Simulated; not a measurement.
Consider vertical energies of changing the electron count of CH7FSi2, SMILES FC([SiH3])[SiH3] (the DFT code, driven from Python).

`ch7fsi2.py`:
```python
# -*- coding: utf-8 -*-
"""Vertical ionisation energy and electron affinity of CH7FSi2."""

import dft as az

BASIS = "def2-SVPD"
FUNCTIONAL = "cam_b3lyp"


def single_point(molecule, charge=0, unpaired=0):
    calc = molecule.calculation().basis(gaussian=BASIS).functional(FUNCTIONAL)
    if charge:
        calc = calc.charge(charge)
    if unpaired:
        calc = calc.spin("collinear", total=unpaired)
    report = calc.run(threads=1, backend="cpu").report
    if report["published_state_doubts"]:
        print("  doubts:", report["published_state_doubts"])
    return report["free_energy_ev"]

GEOMETRY = """
F    -0.00540    1.83950   -0.47920
C    -0.51040    0.62320   -0.21610
Si   -0.04560    0.15130    1.47560
Si    0.34870   -0.56780   -1.36560
H    -1.59210    0.63560   -0.34680
H    -0.60310    1.09550    2.48730
H     1.48800    0.15810    1.69460
H    -0.47840   -1.18840    1.83370
H    -0.06840   -0.24730   -2.73130
H    -0.21680   -1.95890   -1.09100
H     1.74880   -0.59770   -1.24050
"""

mol = az.Crystal.molecule()
for line in GEOMETRY.strip().splitlines():
    symbol, *xyz = line.split()
    mol = mol.atom(symbol, [float(v) for v in xyz])

# delta-SCF style differences, no relaxation
parent = single_point(mol, 0, 0)
cation = single_point(mol, 1, 1)
print(f"E(N)   = {parent:.5f} eV")
print(f"E(N-1) = {cation:.5f} eV  (1 unpaired)")
print(f"vertical ionisation energy {cation - parent:.3f} eV")
anion = single_point(mol, -1, 1)
print(f"E(N+1) = {anion:.5f} eV  (1 unpaired)")
print(f"vertical electron affinity {parent - anion:.3f} eV" + ("" if anion < parent else " (unbound in this basis)"))
print(f"fundamental gap IP - EA = {cation + anion - 2 * parent:.3f} eV")
```

What does it cost to change the electron count at this fixed geometry?

At this unrelaxed geometry removing an electron costs 10.47 eV and an added one is unbound in this basis (by 1.57 eV).

The output:

Output of `python ch7fsi2.py`:
```text
E(N)   = -19613.41507 eV
E(N-1) = -19602.94503 eV  (1 unpaired)
vertical ionisation energy 10.470 eV
E(N+1) = -19611.84134 eV  (1 unpaired)
vertical electron affinity -1.574 eV (unbound in this basis)
fundamental gap IP - EA = 12.044 eV
```

Caveats:
- Total energies depend on the basis set; only differences at equal settings carry meaning.
- The geometry is a force-field or estimated start, not a minimum of this method, and the basis set is short of its limit. All parts are taken at fixed geometry, without zero-point energy. At an unrelaxed start these energies can be a whole eV from those at the minimum, and a small affinity can change sign.
- A negative electron affinity means that the anion is unbound here; its size hangs on the basis and tends to about zero as the basis grows, and so does its part in any gap built on it.
- Wall time of the script: 80 s on 1 thread of Arm Neoverse V2, with other jobs on the host, peak memory 0.84 GiB.
